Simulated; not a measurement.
# In2PN: how the settings move a single-point run

How sensitive is a single-point run of In2PN to its settings? A reference run comes first, then three runs with altered input. The cell is built on a prototype (ordering on zincblende) and needn't be the phase found in nature.

Program: an electronic-structure code. Level of theory: reference: DFT, PBE, plane waves, PAW. These are calculated values, not measurements.

2 further runs of the same task are left out: 1 for a known fault of the program, 1 that didn't finish.

### Step 1. The starting structure

It takes space group R3m (No. 160, trigonal). The conventional cell has a = 3.838 Å, b = 3.838 Å, c = 19.172 Å, α = 90.00°, β = 90.00°, γ = 120.00°. N (site symmetry 3m) has 4 In at 2.17 to 2.29 Å as nearest neighbours. Around P (site symmetry 3m) lie 4 In at 2.46 to 2.55 Å. In (site symmetry 3m) is surrounded by 3 N at 2.29 Å and 1 P at 2.55 Å. In (site symmetry 3m) has 1 N at 2.17 Å and 3 P at 2.46 Å as nearest neighbours.

As a file:

```cif
data_structure
_symmetry_space_group_name_H-M 'P 1'
_symmetry_Int_Tables_number 1
_cell_length_a 6.7640
_cell_length_b 6.7640
_cell_length_c 6.7640
_cell_angle_alpha 32.967
_cell_angle_beta 32.967
_cell_angle_gamma 32.967
_cell_volume 81.54
loop_
_atom_site_label
_atom_site_type_symbol
_atom_site_fract_x
_atom_site_fract_y
_atom_site_fract_z
_atom_site_occupancy
N1 N 0.99967 0.99967 0.99967 1
P1 P 0.50236 0.50236 0.50236 1
In1 In 0.63523 0.63523 0.63523 1
In2 In 0.11273 0.11273 0.11273 1
```

### Step 2. Baseline

Input file input.yaml:

```yaml
crystal:
  lattice:
    - [1.9192224125, 1.1080635765, 6.3906436572]
    - [-1.9192224125, 1.1080635765, 6.3906436572]
    - [0.0, -2.216127153, 6.3906436572]
  atoms:
    - { symbol: "N", position: [-0.0003286803, -0.0003286803, -0.0003286803] }
    - { symbol: P, position: [0.5023646449, 0.5023646449, 0.5023646449] }
    - { symbol: In, position: [0.6352294491, 0.6352294491, 0.6352294491] }
    - { symbol: In, position: [0.1127345862, 0.1127345862, 0.1127345862] }
kpoints:
  mp_grid: { grid: [6, 6, 6] }
hamiltonian:
  xc: pbe
scf:
  occupations: { method: fermi_dirac, width: 0.02 }
  n_extra_bands: 5
output:
  forces: true
  stress: true
  eigenvalues: true
```

The run is started by

```bash
dft run input.yaml --threads 4 --pin off --max-ram 3686MiB --backend cpu --events-out ev --progress --plain --runs-dir out
```

The main lines of its log:

```text
[...]
Basis set: ecut = 420 eV, 1587 PW (Γ), FFT grids on a1−a3, a2−a3, a3, exchange–correlation on 54×54×96 points (8 copies of the dense FFT grid, shifted against one another)
[...]
k-points: 32 of 216 (time reversal used)
[...]
SCF iter   1: F=—  HF=-12334.904624 eV  |F-HF|=—  |Δ(HF+E_count)|=         —  Δρ=4.15e-3  dr2=3.41e-2  ethr=1.77e-3  ⟨swp⟩=7.4  Hψ=3987  notcnv=0
preconditioner: auto → LDOS  [metal: Δε(μ)=0.036 eV  Ē_g=14.197 eV  σ=0.020 eV  W_gap=0.42  n_scr=22 (ndim 8)  ℏωp=24.7 eV  f_vac=0.011  D(μ)=0.61/eV (n_scr^D=2)  β→1.0]
SCF iter   2: F=—  HF=-12334.922460 eV  |F-HF|=—  |Δ(HF+E_count)|=   1.78e-2  Δρ=1.05e-2  dr2=1.75e-1  ethr=9.47e-5  ⟨swp⟩=3.6  Hψ=1943  notcnv=0  defer=26
[...]
SCF iter   6: F=—  HF=-12334.896844 eV  |F-HF|=—  |Δ(HF+E_count)|=   3.76e-7  Δρ=1.81e-5  dr2=2.75e-7  ethr=1.15e-7  ⟨swp⟩=2.9  Hψ=1383  notcnv=0  defer=26
SCF iter   7: F=-12334.896844 eV  HF=-12334.896844 eV  |F-HF|=7.58e-9  |Δ(HF+E_count)|=   9.29e-8  Δρ=3.99e-6  dr2=1.07e-8  ethr=2.78e-10  ⟨swp⟩=9.7  Hψ=3412  notcnv=0
[...]
SCF converged after 7 iterations
Free energy (F): -12334.896844 eV
[...]
E sigma→0 (E₀):  -12334.896136 eV
[...]
Fermi energy:    8.580585 eV
[...]
  P = ⅓ Tr σ = 2.5195 GPa (25.195 kbar)
[...]
```

It took 2.4 s on 4 threads of an Arm CPU, shared host; peak memory 0.36 GiB.

### Step 3. Variant: mp_grid.shift [0.5, 0.5, 0.5]

input.yaml: that of step 2 with these lines changed.

```diff
@@ -11,3 +11,3 @@
 kpoints:
-  mp_grid: { grid: [6, 6, 6] }
+  mp_grid: { grid: [6, 6, 6], shift: [0.5, 0.5, 0.5] }
 hamiltonian:
```

The run is started by

```bash
dft run input.yaml --threads 4 --pin off --max-ram 3686MiB --backend cpu --events-out ev --progress --plain --runs-dir out
```

The program printed (excerpt; [...] marks lines left out):

```text
Warning: RAYON_NUM_THREADS=4 ignored (pool sized by the plan → 4); use --threads N
[...]
scf.n_extra_bands = 5 over 18 filled bands (N_el = 36.0): the run solves 23 bands
[...]
Pseudopotentials: kind: paw
Pseudopotential: N, paw, valence charge 5, recommended cutoff 420 eV (normal), N.paw
Pseudopotential: P, paw, valence charge 5, recommended cutoff 420 eV (normal), P.paw
Pseudopotential: In, paw, valence charge 13, recommended cutoff 420 eV (normal), In.paw
Functional definition: PBE
[...]
Crystal: 4 atoms, lattice volume = 81.543 Å³
Basis set: ecut = 420 eV, 1587 PW (Γ), FFT grids on a1−a3, a2−a3, a3, exchange–correlation on 54×54×96 points (8 copies of the dense FFT grid, shifted against one another)
Bands: 23, of which v1, the nominal top of the filled ones, is band 18 counted from 1 (17 counted from 0)
Symmetry: 6 space group operations
Space group: R3m (ITA 160), of the structure as read, at distance tolerance 4.3e-5 Å
k-points: 28 of 216 (time reversal used)
[...]
SCF iter   1: F=—  HF=-12334.904438 eV  |F-HF|=—  |Δ(HF+E_count)|=         —  Δρ=4.03e-3  dr2=2.98e-2  ethr=1.77e-3  ⟨swp⟩=7.5  Hψ=3495  notcnv=0
[...]
SCF iter   7: F=-12334.897789 eV  HF=-12334.897789 eV  |F-HF|=3.13e-8  |Δ(HF+E_count)|=   6.61e-7  Δρ=5.05e-6  dr2=3.56e-8  ethr=2.78e-10  ⟨swp⟩=8.2  Hψ=3583  notcnv=0
[...]
SCF converged after 7 iterations
Free energy (F): -12334.897789 eV
[...]
E sigma→0 (E₀):  -12334.897122 eV
Entropy (-TS):   -0.001335 eV (-0.334 meV/atom)
Fermi energy:    8.549431 eV
[...]
--- Forces (eV/Å), atoms counted from 1 ---
  atom   1  N      0.00000000     0.00000000    -0.07122014
  atom   2  P      0.00000000     0.00000000     0.07104268
  atom   3  In    -0.00000000    -0.00000000    -0.00673725
  atom   4  In     0.00000000    -0.00000000     0.00696299
[...]
--- Stress (GPa, compression-positive) ---
        2.461372       0.000000      -0.000000
        0.000000       2.461372       0.000000
       -0.000000       0.000000       2.686315
  P = ⅓ Tr σ = 2.5364 GPa (25.364 kbar)
--- Band table (eV; the first three rows and the last of 28) ---
  k-point 0: bands = ["-6.8651", "-6.0744", "-6.0744", "-6.0360", "-5.9635", "-5.9635", "-5.8329", "-5.8329", "-5.6323", "-5.6323", "-5.1111", "-2.5628", "2.2028", "6.5902", "6.5902", "6.6941", "7.7818", "8.5956", "8.5956", "11.4086", "13.6483", "13.7749", "13.7749"]
[...]
```

Run time: 1.9 s. Hardware: 4 threads of an Arm CPU, shared host; peak memory 0.35 GiB.

Changing the k-point mesh hardly moves the energy: -0.2 meV/atom.

### Step 4. Changed: xc pbesol

input.yaml: that of step 2 with these lines changed.

```diff
@@ -13,3 +13,3 @@
 hamiltonian:
-  xc: pbe
+  xc: pbesol
 scf:
```

The run is started by

```bash
dft run input.yaml --threads 4 --pin off --max-ram 3686MiB --backend cpu --events-out ev --progress --plain --runs-dir out
```

The program printed (excerpt; [...] marks lines left out):

```text
Warning: RAYON_NUM_THREADS=4 ignored (pool sized by the plan → 4); use --threads N
[...]
scf.n_extra_bands = 5 over 18 filled bands (N_el = 36.0): the run solves 23 bands
[...]
[... 4 set-up lines as earlier in the session ...]
Functional definition: PBEsol
[...]
Crystal: 4 atoms, lattice volume = 81.543 Å³
Basis set: ecut = 420 eV, 1587 PW (Γ), FFT grids on a1−a3, a2−a3, a3, exchange–correlation on 54×54×96 points (8 copies of the dense FFT grid, shifted against one another)
Bands: 23, of which v1, the nominal top of the filled ones, is band 18 counted from 1 (17 counted from 0)
[... 1 set-up line as earlier in the session ...]
[...]
SCF iter   1: F=—  HF=-12169.040420 eV  |F-HF|=—  |Δ(HF+E_count)|=         —  Δρ=1.21e-2  dr2=1.67e-1  ethr=1.77e-3  ⟨swp⟩=7.6  Hψ=4001  notcnv=0
[...]
SCF iter   9: F=-12169.005411 eV  HF=-12169.005411 eV  |F-HF|=2.91e-9  |Δ(HF+E_count)|=   2.82e-8  Δρ=2.52e-6  dr2=1.10e-8  ethr=2.78e-10  ⟨swp⟩=9.3  Hψ=3195  notcnv=0
[...]
SCF converged after 9 iterations
Free energy (F): -12169.005411 eV
[...]
E sigma→0 (E₀):  -12169.004577 eV
Entropy (-TS):   -0.001669 eV (-0.417 meV/atom)
Fermi energy:    8.431795 eV
[...]
--- Forces (eV/Å), atoms counted from 1 ---
  atom   1  N      0.00000000     0.00000000    -0.00528001
  atom   2  P      0.00000000     0.00000000     0.00950167
  atom   3  In    -0.00000000    -0.00000000     0.03598741
  atom   4  In     0.00000000     0.00000000    -0.04018845
[...]
--- Stress (GPa, compression-positive) ---
       -1.007060       0.000000       0.000000
        0.000000      -1.007060       0.000000
        0.000000       0.000000      -0.871430
  P = ⅓ Tr σ = -0.9618 GPa (-9.618 kbar)
--- Band table (eV; the first three rows and the last of 32) ---
[... band rows left out ...]
[...]
```

Run time: 2.9 s. Hardware: 4 threads of an Arm CPU, shared host; peak memory 0.36 GiB.

Total energies don't compare across a change of functional; the pressure goes from 2.5 to -1.0 GPa and the largest force goes from 0.07 to 0.04 eV/Å. At this fixed cell a lower pressure means that this functional prefers a smaller volume than the reference.

### Step 5. Changed: xc lda

input.yaml: that of step 2 with these lines changed.

```diff
@@ -13,3 +13,3 @@
 hamiltonian:
-  xc: pbe
+  xc: lda
 scf:
```

The run is started by

```bash
dft run input.yaml --threads 4 --pin off --max-ram 3686MiB --backend cpu --events-out ev --progress --plain --runs-dir out
```

The program printed (excerpt; [...] marks lines left out):

```text
Warning: RAYON_NUM_THREADS=4 ignored (pool sized by the plan → 4); use --threads N
[...]
scf.n_extra_bands = 5 over 18 filled bands (N_el = 36.0): the run solves 23 bands
[...]
[... 4 set-up lines as earlier in the session ...]
Functional definition: SPW92
[...]
Crystal: 4 atoms, lattice volume = 81.543 Å³
Basis set: ecut = 420 eV, 1587 PW (Γ), FFT grids on a1−a3, a2−a3, a3
Bands: 23, of which v1, the nominal top of the filled ones, is band 18 counted from 1 (17 counted from 0)
[... 2 set-up lines as earlier in the session ...]
k-points: 32 of 216 (time reversal used)
[...]
SCF iter   1: F=—  HF=-12013.839249 eV  |F-HF|=—  |Δ(HF+E_count)|=         —  Δρ=1.39e-2  dr2=1.92e-1  ethr=1.77e-3  ⟨swp⟩=7.6  Hψ=3994  notcnv=0
[...]
SCF iter   8: F=-12013.796046 eV  HF=-12013.796046 eV  |F-HF|=1.23e-8  |Δ(HF+E_count)|=   6.57e-8  Δρ=3.33e-6  dr2=2.43e-8  ethr=2.78e-10  ⟨swp⟩=9.6  Hψ=3341  notcnv=0
[...]
SCF converged after 8 iterations
Free energy (F): -12013.796046 eV
[...]
E sigma→0 (E₀):  -12013.795161 eV
Entropy (-TS):   -0.001770 eV (-0.442 meV/atom)
Fermi energy:    8.229016 eV
[...]
--- Forces (eV/Å), atoms counted from 1 ---
  atom   1  N      0.00000000     0.00000000     0.07719008
  atom   2  P      0.00000000     0.00000000    -0.06311067
  atom   3  In    -0.00000000    -0.00000000     0.05376637
  atom   4  In     0.00000000     0.00000000    -0.06782433
[...]
--- Stress (GPa, compression-positive) ---
       -3.423757       0.000000       0.000000
        0.000000      -3.423757       0.000000
        0.000000       0.000000      -3.365646
  P = ⅓ Tr σ = -3.4044 GPa (-34.044 kbar)
--- Band table (eV; the first three rows and the last of 32) ---
[... band rows left out ...]
[...]
```

Wall time 2.1 s (4 threads of an Arm CPU, shared host); peak memory 0.35 GiB.

Total energies don't compare across a change of functional; the pressure goes from 2.5 to -3.4 GPa. At this fixed cell a lower pressure means that this functional prefers a smaller volume than the reference.

### Step 6. Comparison

| run | ending | energy change | pressure (GPa) | gap (eV) | force (eV/Å) | cycles | time |
| --- | --- | --- | --- | --- | --- | --- | --- |
| reference | converged | 0 | 2.5 | 0.00 | 0.07 | 7 | 2.4 s |
| 1: mp_grid.shift [0.5, 0.5, 0.5] | converged | -0.2 meV/atom | 2.5 | 0.00 | 0.07 | 7 | 1.9 s |
| 2: xc pbesol | converged | not comparable | -1.0 | 0.00 | 0.04 | 9 | 2.9 s |
| 3: xc lda | converged | not comparable | -3.4 | 0.00 | 0.08 | 8 | 2.1 s |

Residual by cycle in the longest SCF loop of each run; runs are numbered as in the table. The quantity is the density residual dr2, in eV.

| cycle | reference | run 1 | run 2 | run 3 |
| --- | --- | --- | --- | --- |
| 1 | 0.0341 | 0.0298 | 0.167 | 0.192 |
| 2 | 0.175 | 0.144 | 0.659 | 0.197 |
| 3 | 0.00262 | 0.002 | 0.0029 | 0.00228 |
| 4 | 6.3e-4 | 1.9e-4 | 5.1e-4 | 2.2e-4 |
| 5 | 4.1e-5 | 3.0e-5 | 1.8e-4 | 2.8e-5 |
| 6 | 2.8e-7 | 9.6e-7 | 5.6e-5 | 5.6e-6 |
| 7 | 1.1e-8 | 3.6e-8 | 5.8e-6 | 4.8e-7 |
| 8 | - | - | 3.6e-7 | 2.4e-8 |
| 9 | - | - | 1.1e-8 | - |

«mp_grid.shift [0.5, 0.5, 0.5]» moves the energy by -0.2 meV/atom. The pressure spans -3.4 to 2.5 GPa over the reference and the converged variants. Semilocal functionals close small gaps, so the missing gap need not be the real solid's.
